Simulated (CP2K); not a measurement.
**GFN1-xTB run of CH6FGaSi (SMILES C[SiH](F)[GaH2])**

Aim: the vertical ionisation energy of CH6FGaSi at GFN1-xTB, from 2 runs. 

The results are computed with CP2K 2026.2.

6 further runs of the same task are left out: 2 that didn't finish, 4 set aside as unsound or not needed.

### Step 1. The system as given

The species is CH6FGaSi (10 atoms), meant as a singlet with charge 0. As SMILES, `C[SiH](F)[GaH2]`. Geometry: a GFN2-xTB relaxation, a rough one for these elements and not checked as a minimum.

Bond lengths: C1–Si2 1.908 Å, Si2–F3 1.634 Å, Si2–Ga4 2.410 Å, C1–H5 1.087 Å, C1–H6 1.088 Å, C1–H7 1.090 Å, Si2–H8 1.473 Å, Ga4–H9 1.618 Å, Ga4–H10 1.619 Å. Some angles: C1–Si2–F3 106.1°, C1–Si2–Ga4 111.5°, F3–Si2–Ga4 103.2°, C1–Si2–H8 111.4°, F3–Si2–H8 101.0°, Ga4–Si2–H8 121.5°, Si2–C1–H5 112.1°, Si2–C1–H6 110.9°, Si2–C1–H7 110.2°, Si2–Ga4–H9 126.6°.

### Step 2. The energy at GFN1-xTB

File job.inp:

```
&FORCE_EVAL
    METHOD Quickstep
    &DFT
        &QS
            METHOD XTB
            EPS_DEFAULT 1.0E-10
            &XTB
                GFN_TYPE 1
                CHECK_ATOMIC_CHARGES F
            &END XTB
        &END QS
        &POISSON
            PERIODIC NONE
            POISSON_SOLVER ANALYTIC
        &END POISSON
        ! SCF settings
        &SCF
            SCF_GUESS ATOMIC
            EPS_SCF 1.0E-06
            MAX_SCF 30
            &OT
                MINIMIZER DIIS
                PRECONDITIONER FULL_ALL
            &END OT
            &OUTER_SCF
                EPS_SCF 1.0E-06
                MAX_SCF 5
            &END OUTER_SCF
        &END SCF
        ! extra output
        &PRINT
            &MOMENTS
                PERIODIC F
                REFERENCE COM
                MAX_MOMENT 1
            &END MOMENTS
            &MO_CUBES
                NLUMO 5
                NHOMO -1
                WRITE_CUBE F
            &END MO_CUBES
            &HIRSHFELD OFF
            &END HIRSHFELD
        &END PRINT
    &END DFT
    ! structure
    &SUBSYS
        &CELL
            ABC 11.6 12 12.8
            PERIODIC NONE
        &END CELL
        &COORD
            UNIT bohr
            C     -1.5516352    -0.6364220    -2.5584435
            Si    -0.1807523    -1.3857173     0.6914319
            F      2.2099591    -3.2759725     0.1963047
            Ga     1.7640971     2.2782916     2.5711047
            H     -1.9842880    -2.3364196    -3.6263844
            H     -3.2782402     0.4664033    -2.3908815
            H     -0.2079266     0.4710898    -3.6571114
            H     -1.8752697    -3.0408339     2.1523414
            H      1.5036173     3.1934482     5.4773523
            H      3.6004385     4.2661512     1.1442859
        &END COORD
        &TOPOLOGY
            &CENTER_COORDINATES
            &END CENTER_COORDINATES
        &END TOPOLOGY
    &END SUBSYS
&END FORCE_EVAL

&GLOBAL
    PROJECT_NAME job
    RUN_TYPE ENERGY
    PRINT_LEVEL MEDIUM
&END GLOBAL
```

Started as:

```console
OMP_NUM_THREADS=1 cp2k.psmp -i job.inp -o job.out
```

Standard output:

```text
CP2K| version string:                                       CP2K version 2026.2
[...]
 GLOBAL| Method name                                                        CP2K
[...]
 GLOBAL| Run type                                                         ENERGY
[...]
                             - Atoms:                                         10
[...]
                             - Spherical basis functions:                     38
[...]
 Number of electrons:                                                         24
[...]
     1 OT DIIS     0.15E+00    0.0     0.05906233       -13.6861013722 -1.37E+01
[...]
    10 OT DIIS     0.15E+00    0.0     0.00000059       -13.7400166736 -1.93E-10
  *** SCF run converged in    10 steps ***
[...]
 TB_DIPOLE| Moment [Debye]         -1.82297764       0.21098620      -0.58548684
 TB_DIPOLE| Derivative [a.u.]       0.00000000       0.00000000       0.00000000
[...]
 ENERGY| Total FORCE_EVAL ( QS ) energy [hartree]            -13.740016673585243
[...]
```

It took 1.2 s on 1 thread of Intel Xeon 6975P-C (Granite Rapids), shared host; peak memory 0.2 GiB.

### Step 3. The doublet cation, same level

File run.inp:

```
&GLOBAL
   PROJECT run
   RUN_TYPE ENERGY
   PRINT_LEVEL MEDIUM
&END GLOBAL
&FORCE_EVAL
   METHOD Quickstep
   &DFT
      CHARGE 1
      MULTIPLICITY 2
      UKS T
      ! Quickstep
      &QS
         METHOD XTB
         EPS_DEFAULT 1.0E-10
         &XTB
            GFN_TYPE 1
            CHECK_ATOMIC_CHARGES F
         &END XTB
      &END QS
      &POISSON
         PERIODIC NONE
         POISSON_SOLVER ANALYTIC
      &END POISSON
      ! self-consistent field
      &SCF
         SCF_GUESS ATOMIC
         EPS_SCF 1.0E-06
         MAX_SCF 30
         &OT ON
            MINIMIZER DIIS
            PRECONDITIONER FULL_SINGLE_INVERSE
         &END OT
         &OUTER_SCF
            EPS_SCF 1.0E-06
            MAX_SCF 10
         &END OUTER_SCF
      &END SCF
      &PRINT
         &MOMENTS
            PERIODIC F
            REFERENCE COM
            MAX_MOMENT 1
         &END MOMENTS
         &MO_CUBES
            NLUMO 3
            NHOMO -1
            WRITE_CUBE F
         &END MO_CUBES
         &HIRSHFELD OFF
         &END HIRSHFELD
      &END PRINT
   &END DFT
   ! structure
   &SUBSYS
      &CELL
         ABC [angstrom] 11.6 12 12.8
         PERIODIC NONE
      &END CELL
      &COORD
         UNIT bohr
         C     -1.5516352    -0.6364220    -2.5584435
         Si    -0.1807523    -1.3857173     0.6914319
         F      2.2099591    -3.2759725     0.1963047
         Ga     1.7640971     2.2782916     2.5711047
         H     -1.9842880    -2.3364196    -3.6263844
         H     -3.2782402     0.4664033    -2.3908815
         H     -0.2079266     0.4710898    -3.6571114
         H     -1.8752697    -3.0408339     2.1523414
         H      1.5036173     3.1934482     5.4773523
         H      3.6004385     4.2661512     1.1442859
      &END COORD
      &TOPOLOGY
         &CENTER_COORDINATES
         &END CENTER_COORDINATES
      &END TOPOLOGY
   &END SUBSYS
&END FORCE_EVAL
```

Started as:

```console
OMP_NUM_THREADS=1 cp2k.psmp -i run.inp > run.out 2>&1
```

Standard output:

```text
CP2K| version string:                                       CP2K version 2026.2
[...]
 GLOBAL| Method name                                                        CP2K
[...]
 GLOBAL| Run type                                                         ENERGY
[...]
                             - Atoms:                                         10
[...]
                             - Spherical basis functions:                     38
[...]
 Number of electrons:                                                         12
[...]
     1 OT DIIS     0.80E-01    0.0     0.05305798       -13.1499003175 -1.31E+01
[...]
    18 OT DIIS     0.80E-01    0.0     0.00000077       -13.2492571885 -2.84E-10
  *** SCF run converged in    18 steps ***
[...]
 TB_DIPOLE| Moment [Debye]         -2.99605452       0.60512097      -0.78307510
 TB_DIPOLE| Derivative [a.u.]       0.00000000       0.00000000       0.00000000
[...]
 ENERGY| Total FORCE_EVAL ( QS ) energy [hartree]            -13.249257188461170
[...]
```

Wall time 1.6 s (1 thread of Intel Xeon 6975P-C (Granite Rapids), shared host); peak memory 0.2 GiB.

### Step 4. Summary of results

Level: GFN1-xTB.

| quantity | value |
| --- | --- |
| singlet CH6FGaSi: total energy | -13.74002 Eh |
| singlet CH6FGaSi: dipole moment (from atomic charges alone) | 1.93 D |
| singlet CH6FGaSi: HOMO energy | -10.94 eV |
| singlet CH6FGaSi: dispersion energy | -7.40 kJ/mol |
| doublet cation: total energy | -13.24926 Eh |
| doublet cation: HOMO energy (highest over α and β) | -15.81 eV |
| doublet cation: dispersion energy | -7.40 kJ/mol |
| vertical ionisation energy (to the doublet cation) | 13.354 eV |

What this shows: Removing an electron at fixed nuclei costs 13.35 eV (1288 kJ/mol). xTB total energies overstate such differences by several eV unless an empirical shift is taken off; none is applied here. The dipole (singlet CH6FGaSi) comes from point charges on the atoms alone, without atomic dipoles, so it is partial.
